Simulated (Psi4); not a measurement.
# UMP3/cc-pVDZ run of BSiH3ClO (SMILES [SiH3]O[B]Cl)

Aim: the energy change on altering one bond length of BSiH3ClO at UMP3/cc-pVDZ, from 2 runs. 

The results are computed with Psi4 1.11.

## 1. The system as given

BSiH3ClO: 7 atoms, total charge 0, spin state doublet. As SMILES, `[SiH3]O[B]Cl`. The shape is that of a PBE0-D4/def2-TZVP optimisation. This is one conformer, not always the lowest.

Bond lengths: Si1–O2 1.667 Å, O2–B3 1.324 Å, B3–Cl4 1.747 Å, Si1–H5 1.480 Å, Si1–H6 1.482 Å, Si1–H7 1.480 Å. Angles: Si1–O2–B3 133.9°, O2–B3–Cl4 123.5°, O2–Si1–H5 107.1°, O2–Si1–H6 109.9°, O2–Si1–H7 107.2°, H5–Si1–H6 110.9°, H5–Si1–H7 110.6°, H6–Si1–H7 110.9°.

## 2. The energy at UMP3/cc-pVDZ

The input, job.inp:

```
memory 2200 mb

molecule m {
  0 2
  Si    -0.573000     0.775400     0.374800
  O      0.044900    -0.648400    -0.233600
  B      1.256200    -1.042100    -0.596600
  Cl     1.605000    -2.636800    -1.219100
  H     -1.201300     0.456800     1.676100
  H      0.515600     1.766600     0.541200
  H     -1.586300     1.260400    -0.588400
  symmetry c1
}

set {
  basis           cc-pVDZ
  reference       uhf
  puream          true
  e_convergence   1e-09
  d_convergence   1e-08
  scf_type        pk
  num_frozen_docc 12
  maxiter         100
  mp_type         conv
}

energy_value = energy("mp3")
```

Started as:

```sh
$ psi4 -n 1 job.inp job.out
```

job.out:

```text
[...]
  Running in c1 symmetry.
[...]
  Nuclear repulsion =  174.532067006571907
[...]
  Multiplicity = 2
[...]
  Nalpha       = 24
  Nbeta        = 23
[...]
    Number of basis functions: 79
[...]
   @UHF iter   1:  -849.71243406352824   -7.20464e-01   5.10333e-03 DIIS/ADIIS
[...]
   @UHF iter  14:  -849.80098784241659   -2.72848e-12   4.83363e-09 DIIS
[...]
   @S^2 Observed:                7.543569332E-01
[...]
    Orbital Energies [Eh]
    ---------------------
    Alpha Occupied:
       1A   -104.827577     2A    -68.836478     3A    -20.598036
       4A    -10.556477     5A     -8.025122     6A     -8.020767
       7A     -8.020598     8A     -7.712227     9A     -6.181323
      10A     -4.288764    11A     -4.287023    12A     -4.286914
      13A     -1.400560    14A     -1.114030    15A     -0.821190
      16A     -0.686296    17A     -0.632503    18A     -0.605932
      19A     -0.602567    20A     -0.497987    21A     -0.495261
      22A     -0.474643    23A     -0.464401    24A     -0.346341
    Alpha Virtual:
      25A      0.116480    26A      0.133685    27A      0.184597
[...]
  @UHF Final Energy:  -849.80098784241659
   => Energetics <=
    Nuclear Repulsion Energy =            174.5320670065719071
    One-Electron Energy =               -1521.6021161003509405
    Two-Electron Energy =                 497.2690612513625297
    Total Energy =                       -849.8009878424165890
  UHF NO Occupations:
  HONO-2 :   22  A 1.9993009
  HONO-1 :   23  A 1.9988536
[...]
 Multipole Moments:
 ------------------------------------------------------------------------------------
     Multipole            Electronic (a.u.)      Nuclear  (a.u.)        Total (a.u.)
 ------------------------------------------------------------------------------------
 L = 1.  Multiply by 2.5417464519 to convert [e a0] to [Debye]
 Dipole X            :          4.9831595           -5.3556156           -0.3724562
 Dipole Y            :         -6.8201600            7.6142246            0.7940646
 Dipole Z            :         -3.2993826            3.6447657            0.3453830
 Magnitude           :                                                    0.9426301
[...]
	SCS-MP2 Total Energy (a.u.)        :  -850.26929242524966
	SOS-MP2 Total Energy (a.u.)        :  -850.26578374174835
[...]
	SOS-PI-MP2 Total Energy (a.u.)     :  -850.30153727246613
[...]
	MP2 Total Energy (a.u.)            :  -850.27630979225262
[...]
	SCS-MP3 Total Energy (a.u.)        :  -850.27686049598378
[...]
	MP3 Total Energy (a.u.)            :  -850.30658207518923
[...]
```

Wall time 12 s (1 thread of Intel Xeon 6975P-C (Granite Rapids), shared host); peak memory 0.45 GiB.

## 3. The distorted shape, same level

The input, bclh3osi.xyz:

```xyz
7
BClH3OSi
Si    -0.677643     1.253824     0.561556
O     -0.059743    -0.169976    -0.046844
B      1.151557    -0.563676    -0.409844
Cl     1.605000    -2.636800    -1.219100
H     -1.305943     0.935224     1.862856
H      0.410957     2.245024     0.727956
H     -1.690943     1.738824    -0.401644
```

The input, run.py:

```python
import numpy as np
from ase.calculators.psi4 import Psi4
from ase.io import read

mol = read('bclh3osi.xyz')
calc = Psi4(atoms=mol, method='mp3', basis='cc-pVDZ', memory='2200MB', num_threads=1, charge=0, multiplicity=2, label='bclh3osi', reference='uhf')
calc.psi4.set_options({'puream': True, 'e_convergence': 1e-09, 'd_convergence': 1e-08, 'scf_type': 'pk', 'num_frozen_docc': 12, 'maxiter': 100, 'mp_type': 'conv'})
mol.calc = calc

print(f'energy: {mol.get_potential_energy():.6f} eV')
```

Started as:

```sh
$ python run.py
```

bclh3osi.dat:

```text
[...]
  Running in c1 symmetry.
[...]
  Nuclear repulsion =  161.107110715027261
[...]
  Multiplicity = 2
[...]
  Nalpha       = 24
  Nbeta        = 23
[...]
    Number of basis functions: 79
[...]
   @UHF iter   1:  -849.64476036536905   -1.06904e+00   5.38032e-03 ADIIS/DIIS
[...]
   @UHF iter  17:  -849.75673712008552   -2.16005e-12   5.11616e-09 DIIS
[...]
   @S^2 Observed:                7.843377523E-01
[...]
    Orbital Energies [Eh]
    ---------------------
    Alpha Occupied:
       1A   -104.797258     2A    -68.859384     3A    -20.641192
       4A    -10.519241     5A     -7.992536     6A     -7.982792
       7A     -7.982760     8A     -7.772505     9A     -6.204470
      10A     -4.312091    11A     -4.309994    12A     -4.309870
      13A     -1.438667    14A     -1.036418    15A     -0.854327
      16A     -0.711068    17A     -0.644574    18A     -0.635653
      19A     -0.547566    20A     -0.515615    21A     -0.507606
      22A     -0.425211    23A     -0.423802    24A     -0.389089
    Alpha Virtual:
      25A      0.081395    26A      0.114325    27A      0.141728
[...]
  @UHF Final Energy:  -849.75673712008552
   => Energetics <=
    Nuclear Repulsion Energy =            161.1071107150272610
    One-Electron Energy =               -1494.7274870312226085
    Two-Electron Energy =                 483.8636391961096592
    Total Energy =                       -849.7567371200855177
  UHF NO Occupations:
  HONO-2 :   22  A 1.9994121
  HONO-1 :   23  A 1.9839663
[...]
 Multipole Moments:
 ------------------------------------------------------------------------------------
     Multipole            Electronic (a.u.)      Nuclear  (a.u.)        Total (a.u.)
 ------------------------------------------------------------------------------------
 L = 1.  Multiply by 2.5417464519 to convert [e a0] to [Debye]
 Dipole X            :          4.7222208           -5.4895836           -0.7673628
 Dipole Y            :         -6.3302325            8.2267213            1.8964888
 Dipole Z            :         -3.0799554            3.8838579            0.8039025
 Magnitude           :                                                    2.1981298
[...]
	SCS-MP2 Total Energy (a.u.)        :  -850.22401566308201
	SOS-MP2 Total Energy (a.u.)        :  -850.22149337980647
[...]
	SOS-PI-MP2 Total Energy (a.u.)     :  -850.25724386132356
[...]
	MP2 Total Energy (a.u.)            :  -850.22906022963309
[...]
	SCS-MP3 Total Energy (a.u.)        :  -850.23186817128897
[...]
	MP3 Total Energy (a.u.)            :  -850.26047026246101
[...]
```

The script printed:

```text
energy: -23136.765878 eV
```

Wall time 13 s (1 thread of Intel Xeon 6975P-C (Granite Rapids), shared host); peak memory 0.46 GiB.

## 4. What came out

Level: UMP3/cc-pVDZ, 12 core orbitals frozen.

```
                                                                   quantity          value
                                                  first shape: total energy  -850.30658 Eh
    first shape: HOMO energy (Hartree–Fock orbitals) (highest over α and β)       -9.42 eV
     first shape: LUMO energy (Hartree–Fock orbitals) (lowest over α and β)        2.56 eV
                  first shape: correlation energy (12 core orbitals frozen)     -505.6 mEh
                             first shape: ⟨S²⟩ of the reference determinant          0.754
                                              distorted shape: total energy  -850.26047 Eh
distorted shape: HOMO energy (Hartree–Fock orbitals) (highest over α and β)      -10.59 eV
 distorted shape: LUMO energy (Hartree–Fock orbitals) (lowest over α and β)        0.87 eV
              distorted shape: correlation energy (12 core orbitals frozen)     -503.7 mEh
                         distorted shape: ⟨S²⟩ of the reference determinant          0.784
         energy change with the B3–Cl4 bond stretched from 1.747 to 2.271 Å       1.255 eV
```

In words: With the B3–Cl4 bond stretched from 1.747 to 2.271 Å the energy rises by 1.25 eV (29 kcal/mol). The first shape isn't relaxed at this level, so the change isn't measured from a minimum.
